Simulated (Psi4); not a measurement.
# MP3/cc-pVDZ run of C3H10Si (SMILES C[SiH](C)C), part 2 of 2

Psi4 1.11.

## Step 3: The doublet cation at the same level

c3h10si.inp

```
memory 1600 mb

molecule molecule1 {
  1 2
  C     -0.956800     1.082600    -1.038400
  Si    -0.338800    -0.014600     0.348900
  C      1.239400     0.684100     1.077800
  C     -0.051300    -1.756700    -0.277600
  H     -1.888100     0.697200    -1.460900
  H     -1.145900     2.098700    -0.683100
  H     -0.221600     1.141300    -1.845900
  H     -1.379500    -0.059300     1.420400
  H      2.029000     0.733500     0.322800
  H      1.601800     0.063500     1.901200
  H      1.081800     1.694100     1.464300
  H     -0.968800    -2.184000    -0.689800
  H      0.706900    -1.767300    -1.065700
  H      0.291900    -2.413100     0.526000
  units angstrom
  symmetry c1
  no_reorient
  no_com
}

set basis cc-pVDZ
set reference uhf
set puream true
set e_convergence 1e-09
set d_convergence 1e-08
set scf_type pk
set num_frozen_docc 8
set maxiter 200
set mp_type conv

e_tot = energy("mp3")
print_variables()
```

Launch:

```sh
$ psi4 -i c3h10si.inp -o c3h10si.out -n 1
```

c3h10si.out:

```text
Psi4 1.11 release

   => Loading Basis Set <=

    Name: CC-PVDZ
    Role: ORBITAL
    Keyword: BASIS

         ---------------------------------------------------------
                                   SCF
                              UHF Reference
                        1 Threads,   1525 MiB Core
         ---------------------------------------------------------

  ==> Geometry <==

    Molecular point group: c1
    Full point group: C1

    Geometry (in Angstrom), charge = 1, multiplicity = 2:

       Center              X                  Y                   Z               Mass
    ------------   -----------------  -----------------  -----------------  -----------------
         C           -0.956800000000     1.082600000000    -1.038400000000    12.000000000000
         SI          -0.338800000000    -0.014600000000     0.348900000000    27.976926534650
         C            1.239400000000     0.684100000000     1.077800000000    12.000000000000
[... 10 lines of this table left out ...]
         H            0.291900000000    -2.413100000000     0.526000000000     1.007825032230

  Running in c1 symmetry.

  Rotational constants: A =      0.17551  B =      0.17551  C =      0.10499 [cm^-1]
  Rotational constants: A =   5261.78757  B =   5261.77080  C =   3147.46440 [MHz]
  Nuclear repulsion =  175.332631854346999

  Charge       = 1
  Multiplicity = 2
  Electrons    = 41
  Nalpha       = 21
  Nbeta        = 20

  ==> Algorithm <==

  SCF Algorithm Type is PK.
  DIIS enabled.
  MOM disabled.
  Fractional occupation disabled.
  Guess Type is SAD.
  Energy threshold   = 1.00e-09
  Density threshold  = 1.00e-08
  Integral threshold = 1.00e-12

  ==> Primary Basis <==

  Basis Set: CC-PVDZ
    Blend: CC-PVDZ
    Number of shells: 56
    Number of basis functions: 110
    Number of Cartesian functions: 114
    Spherical Harmonics?: true
    Max angular momentum: 2

  ==> Integral Setup <==

  Using in-core PK algorithm.
   Calculation information:
      Number of atoms:                  14
      Number of AO shells:              56
      Number of primitives:            166
      Number of atomic orbitals:       114
      Number of basis functions:       110

      Integral cutoff                 1.00e-12
      Number of threads:                 1

  Performing in-core PK
  Using 37277130 doubles for integral storage.
  We computed 1242298 shell quartets total.
  Whereas there are 1274406 unique shell quartets.

  ==> DiskJK: Disk-Based J/K Matrices <==

    J tasked:                  Yes
    K tasked:                  Yes
    wK tasked:                  No
    Memory [MiB]:             1144
    Schwarz Cutoff:          1E-12

  Minimum eigenvalue in the overlap matrix is 4.2435669283E-03.
  Reciprocal condition number of the overlap matrix is 7.7556368135E-04.
    Using symmetric orthogonalization.

  ==> Pre-Iterations <==

  SCF Guess: Superposition of Atomic Densities via on-the-fly atomic UHF (no occupation information).

   -------------------------
    Irrep   Nso     Nmo
   -------------------------
     A        110     110
   -------------------------
    Total     110     110
   -------------------------

  ==> Iterations <==

                        Total Energy        Delta E     RMS |[F,P]|

   @UHF iter SAD:  -407.55399933674346   -4.07554e+02   0.00000e+00
   @UHF iter   1:  -407.83364303956171   -2.79644e-01   4.27144e-03 ADIIS/DIIS
   @UHF iter   2:  -407.96917191477371   -1.35529e-01   1.72024e-03 ADIIS/DIIS
   @UHF iter   3:  -407.99362970544223   -2.44578e-02   5.18382e-04 ADIIS/DIIS
   @UHF iter   4:  -407.99894208982982   -5.31238e-03   1.68194e-04 ADIIS/DIIS
   @UHF iter   5:  -407.99998865668135   -1.04657e-03   7.40584e-05 DIIS
   @UHF iter   6:  -408.00021306339056   -2.24407e-04   2.85855e-05 DIIS
   @UHF iter   7:  -408.00024560756577   -3.25442e-05   1.12849e-05 DIIS
   @UHF iter   8:  -408.00025026859339   -4.66103e-06   4.13266e-06 DIIS
   @UHF iter   9:  -408.00025083649081   -5.67897e-07   1.75350e-06 DIIS
   @UHF iter  10:  -408.00025094381687   -1.07326e-07   6.98999e-07 DIIS
   @UHF iter  11:  -408.00025096070038   -1.68835e-08   2.33071e-07 DIIS
   @UHF iter  12:  -408.00025096239483   -1.69445e-09   1.07518e-07 DIIS
   @UHF iter  13:  -408.00025096283036   -4.35534e-10   4.83111e-08 DIIS
   @UHF iter  14:  -408.00025096295855   -1.28182e-10   3.63029e-08 DIIS
   @UHF iter  15:  -408.00025096302795   -6.94058e-11   3.17636e-08 DIIS
   @UHF iter  16:  -408.00025096313550   -1.07548e-10   3.05464e-08 DIIS
   @UHF iter  17:  -408.00025096329261   -1.57115e-10   2.85240e-08 DIIS
   @UHF iter  18:  -408.00025096386861   -5.75994e-10   2.03266e-08 DIIS
   @UHF iter  19:  -408.00025096430920   -4.40593e-10   9.04133e-09 DIIS
  Energy and wave function converged.

  ==> Post-Iterations <==

   @Spin Contamination Metric:   1.524398470E-02
   @S^2 Expected:                7.500000000E-01
   @S^2 Observed:                7.652439847E-01
   @S   Expected:                5.000000000E-01
   @S   Observed:                5.000000000E-01

    Orbital Energies [Eh]
    ---------------------

    Alpha Occupied:

       1A    -69.018811     2A    -11.408603     3A    -11.408488
       4A    -11.408471     5A     -6.370212     6A     -4.481496
       7A     -4.473117     8A     -4.473116     9A     -1.181415
      10A     -1.124018    11A     -1.123950    12A     -0.983054
      13A     -0.786834    14A     -0.754623    15A     -0.754589
      16A     -0.737389    17A     -0.737325    18A     -0.735928
      19A     -0.718461    20A     -0.641424    21A     -0.641360

    Alpha Virtual:

[... 24 lines left out ...]
    Final Occupation by Irrep:
[... 6 lines left out ...]
  @UHF Final Energy:  -408.00025096430920
[... 3 lines left out ...]
    Nuclear Repulsion Energy =            175.3326318543469995
    One-Electron Energy =                -899.7810452050542835
    Two-Electron Energy =                 316.4481623863980531
    Total Energy =                       -408.0002509643092026
[... 23 lines left out ...]
 Dipole X            :          5.3659224           -6.1376415           -0.7717191
 Dipole Y            :          0.2314391           -0.2641837           -0.0327446
 Dipole Z            :         -5.5271126            6.3205670            0.7934543
[... 20 lines left out ...]
 OEINTS: Overlap, kinetic, potential, dipole, and quadrupole integrals
[... 12 lines left out ...]
  CCL_ENERGY                    => (empty)
[... 21 lines left out ...]
  DIE_IF_NOT_CONVERGED          => (empty)
[... 16 lines left out ...]
  E_CONVERGENCE                 => 1e-09           !
[... 14 lines left out ...]
  LS_THC_WEIGHTS_TOLERANCE      => (empty)
[... 1 line left out ...]
  MAX_MOGRAD_CONVERGENCE        => (empty)
[... 1 line left out ...]
  MBIS_D_CONVERGENCE            => (empty)
[... 30 lines left out ...]
  PCG_CONVERGENCE               => (empty)
[... 18 lines left out ...]
  RMS_MOGRAD_CONVERGENCE        => (empty)
  R_CONVERGENCE                 => (empty)
[... 8 lines left out ...]
  TPDM_ABCD_TYPE                => (empty)
  WFN                           => (empty)
  WFN_TYPE                      => OMP3            !
  WRITER_FILE_LABEL             => (empty)
  ZORA_BASIS_TOLERANCE          => (empty)
  ZORA_NR_DEBUG                 => (empty)
  ZORA_PRUNING_SCHEME           => (empty)
  ZORA_RADIAL_POINTS            => (empty)
  ZORA_SPHERICAL_POINTS         => (empty)

 ==============================================================================
 ==============================================================================
 ==============================================================================

                             MP3

 ==============================================================================
 ==============================================================================
 ==============================================================================

	MO spaces per irreps...

	IRREP   FC   AOCC  BOCC  AVIR    BVIR  FV
	==========================================
	   A     8    13    12    89     90     0
	==========================================

	Computing MP2 energy using SCF MOs (Canonical MP2)...
	==============================================================================
	Nuclear Repulsion Energy (a.u.)    :   175.33263185434700
	SCF Energy (a.u.)                  :  -408.00025096430920
	REF Energy (a.u.)                  :  -408.00025096430920
	Alpha-Alpha Contribution (a.u.)    :    -0.05778734016534
	Alpha-Beta Contribution (a.u.)     :    -0.41350334406642
	Beta-Beta Contribution (a.u.)      :    -0.05824130870435
	Scaled_SS Correlation Energy (a.u.):    -0.03867621628990
	Scaled_OS Correlation Energy (a.u.):    -0.49620401287970
	SCS-MP2 Total Energy (a.u.)        :  -408.53513119347878
	SOS-MP2 Total Energy (a.u.)        :  -408.53780531159555
	SCSN-MP2 Total Energy (a.u.)       :  -408.20446138631985
	SCS-MP2-VDW Total Energy (a.u.)    :  -408.58754956914908
	SOS-PI-MP2 Total Energy (a.u.)     :  -408.57915564600216
	MP2 Correlation Energy (a.u.)      :    -0.52953199293610
	MP2 Total Energy (a.u.)            :  -408.52978295724529
	==============================================================================

	Computing MP3 energy using SCF MOs (Canonical MP3)...
	==============================================================================
	Nuclear Repulsion Energy (a.u.)    :   175.33263185434700
	SCF Energy (a.u.)                  :  -408.00025096430920
	REF Energy (a.u.)                  :  -408.00025096430920
	Alpha-Alpha Contribution (a.u.)    :    -0.05754222254803
	Alpha-Beta Contribution (a.u.)     :    -0.46861330105411
	Beta-Beta Contribution (a.u.)      :    -0.05783300283342
	MP2.5 Correlation Energy (a.u.)    :    -0.55676025968583
	MP2.5 Total Energy (a.u.)          :  -408.55701122399500
	SCS-MP3 Total Energy (a.u.)        :  -408.54874532685363
	3rd Order Energy (a.u.)            :    -0.05445653349949
	MP3 Correlation Energy (a.u.)      :    -0.58398852643557
	MP3 Total Energy (a.u.)            :  -408.58423949074478
	==============================================================================

	total time  =         19 seconds =       0.32 minutes

  Variable Map:
  ----------------------------------------------------------------------------
  "CURRENT CORRELATION ENERGY"             =>      -0.583988526436
  "CURRENT ENERGY"                         =>    -408.584239490745
  "CURRENT REFERENCE ENERGY"               =>    -408.000250964309
  "DD SOLVATION ENERGY"                    =>       0.000000000000
  "HF KINETIC ENERGY"                      =>     408.043088151754
  "HF POTENTIAL ENERGY"                    =>    -816.043339116063
  "HF TOTAL ENERGY"                        =>    -408.000250964309
  "HF VIRIAL RATIO"                        =>       1.999895017980
  "MP2 CORRELATION ENERGY"                 =>      -0.529531992936
  "MP2 DOUBLES ENERGY"                     =>      -0.529531992936
  "MP2 OPPOSITE-SPIN CORRELATION ENERGY"   =>      -0.413503344066
  "MP2 SAME-SPIN CORRELATION ENERGY"       =>      -0.116028648870
  "MP2 SINGLES ENERGY"                     =>       0.000000000000
  "MP2 TOTAL ENERGY"                       =>    -408.529782957245
  "MP2.5 CORRELATION ENERGY"               =>      -0.556760259686
  "MP2.5 DOUBLES ENERGY"                   =>      -0.556760259686
  "MP2.5 OPPOSITE-SPIN CORRELATION ENERGY" =>      -0.441058322560
  "MP2.5 SAME-SPIN CORRELATION ENERGY"     =>      -0.115701937126
  "MP2.5 SINGLES ENERGY"                   =>       0.000000000000
  "MP2.5 TOTAL ENERGY"                     =>    -408.557011223995
  "MP3 CORRELATION ENERGY"                 =>      -0.583988526436
  "MP3 DOUBLES ENERGY"                     =>      -0.583988526436
  "MP3 OPPOSITE-SPIN CORRELATION ENERGY"   =>      -0.468613301054
  "MP3 SAME-SPIN CORRELATION ENERGY"       =>      -0.115375225381
  "MP3 SINGLES ENERGY"                     =>       0.000000000000
  "MP3 TOTAL ENERGY"                       =>    -408.584239490745
  "NUCLEAR REPULSION ENERGY"               =>     175.332631854347
  "ONE-ELECTRON ENERGY"                    =>    -899.781045205054
  "PCM POLARIZATION ENERGY"                =>       0.000000000000
  "PE ENERGY"                              =>       0.000000000000
  "SCF ITERATION ENERGY"                   =>    -408.000250964309
  "SCF ITERATIONS"                         =>      19.000000000000
  "SCF TOTAL ENERGY"                       =>    -408.000250964309
  "SCS(N)-MP2 CORRELATION ENERGY"          =>      -0.204210422011
  "SCS(N)-MP2 TOTAL ENERGY"                =>    -408.204461386320
  "SCS-MP2 CORRELATION ENERGY"             =>      -0.534880229170
  "SCS-MP2 TOTAL ENERGY"                   =>    -408.535131193479
  "SCS-MP2-VDW CORRELATION ENERGY"         =>      -0.587298604840
  "SCS-MP2-VDW TOTAL ENERGY"               =>    -408.587549569149
  "SCS-MP3 CORRELATION ENERGY"             =>      -0.548494362544
  "SCS-MP3 TOTAL ENERGY"                   =>    -408.548745326854
  "SOS-MP2 CORRELATION ENERGY"             =>      -0.537554347286
  "SOS-MP2 TOTAL ENERGY"                   =>    -408.537805311596
  "SOS-PI-MP2 CORRELATION ENERGY"          =>      -0.578904681693
  "SOS-PI-MP2 TOTAL ENERGY"                =>    -408.579155646002
  "TWO-ELECTRON ENERGY"                    =>     316.448162386398

  Array Variable Map:
  ----------------------------------------------------------------------------
  "CURRENT DIPOLE"                         =>      -0.771719091369 ... 0.793454340159 1 by 3
  "SCF DIPOLE"                             =>      -0.771719091369 ... 0.793454340159 1 by 3
  "SCF TOTAL ENERGIES"                     =>    -407.553999336743 ... -408.000250964309 1 by 20

    Psi4 run time: 0:00:32.22
```

It took 34 s on 1 thread of Intel Xeon Platinum 8559C (Emerald Rapids), shared host; peak memory 1.2 GiB.

## Step 4: Summary of results

This closing draws on all 2 parts.

At MP3/cc-pVDZ, 8 core orbitals frozen:

| quantity | value |
| --- | --- |
| singlet C3H10Si: total energy | -408.99293 Eh |
| singlet C3H10Si: HOMO energy (Hartree–Fock orbitals) | -11.66 eV |
| singlet C3H10Si: LUMO energy (Hartree–Fock orbitals) | 4.62 eV |
| singlet C3H10Si: HOMO–LUMO gap (Hartree–Fock orbitals) | 16.28 eV |
| singlet C3H10Si: correlation energy (8 core orbitals frozen) | -605.1 mEh |
| doublet cation: total energy | -408.58424 Eh |
| doublet cation: HOMO energy (Hartree–Fock orbitals) (highest over α and β) | -16.90 eV |
| doublet cation: LUMO energy (Hartree–Fock orbitals) (lowest over α and β) | -9.22 eV |
| doublet cation: correlation energy (8 core orbitals frozen) | -584.0 mEh |
| doublet cation: ⟨S²⟩ of the reference determinant | 0.765 |
| vertical ionisation energy (to the doublet cation) | 11.121 eV |

What this shows: The vertical ionisation energy comes to 11.12 eV (1073 kJ/mol).
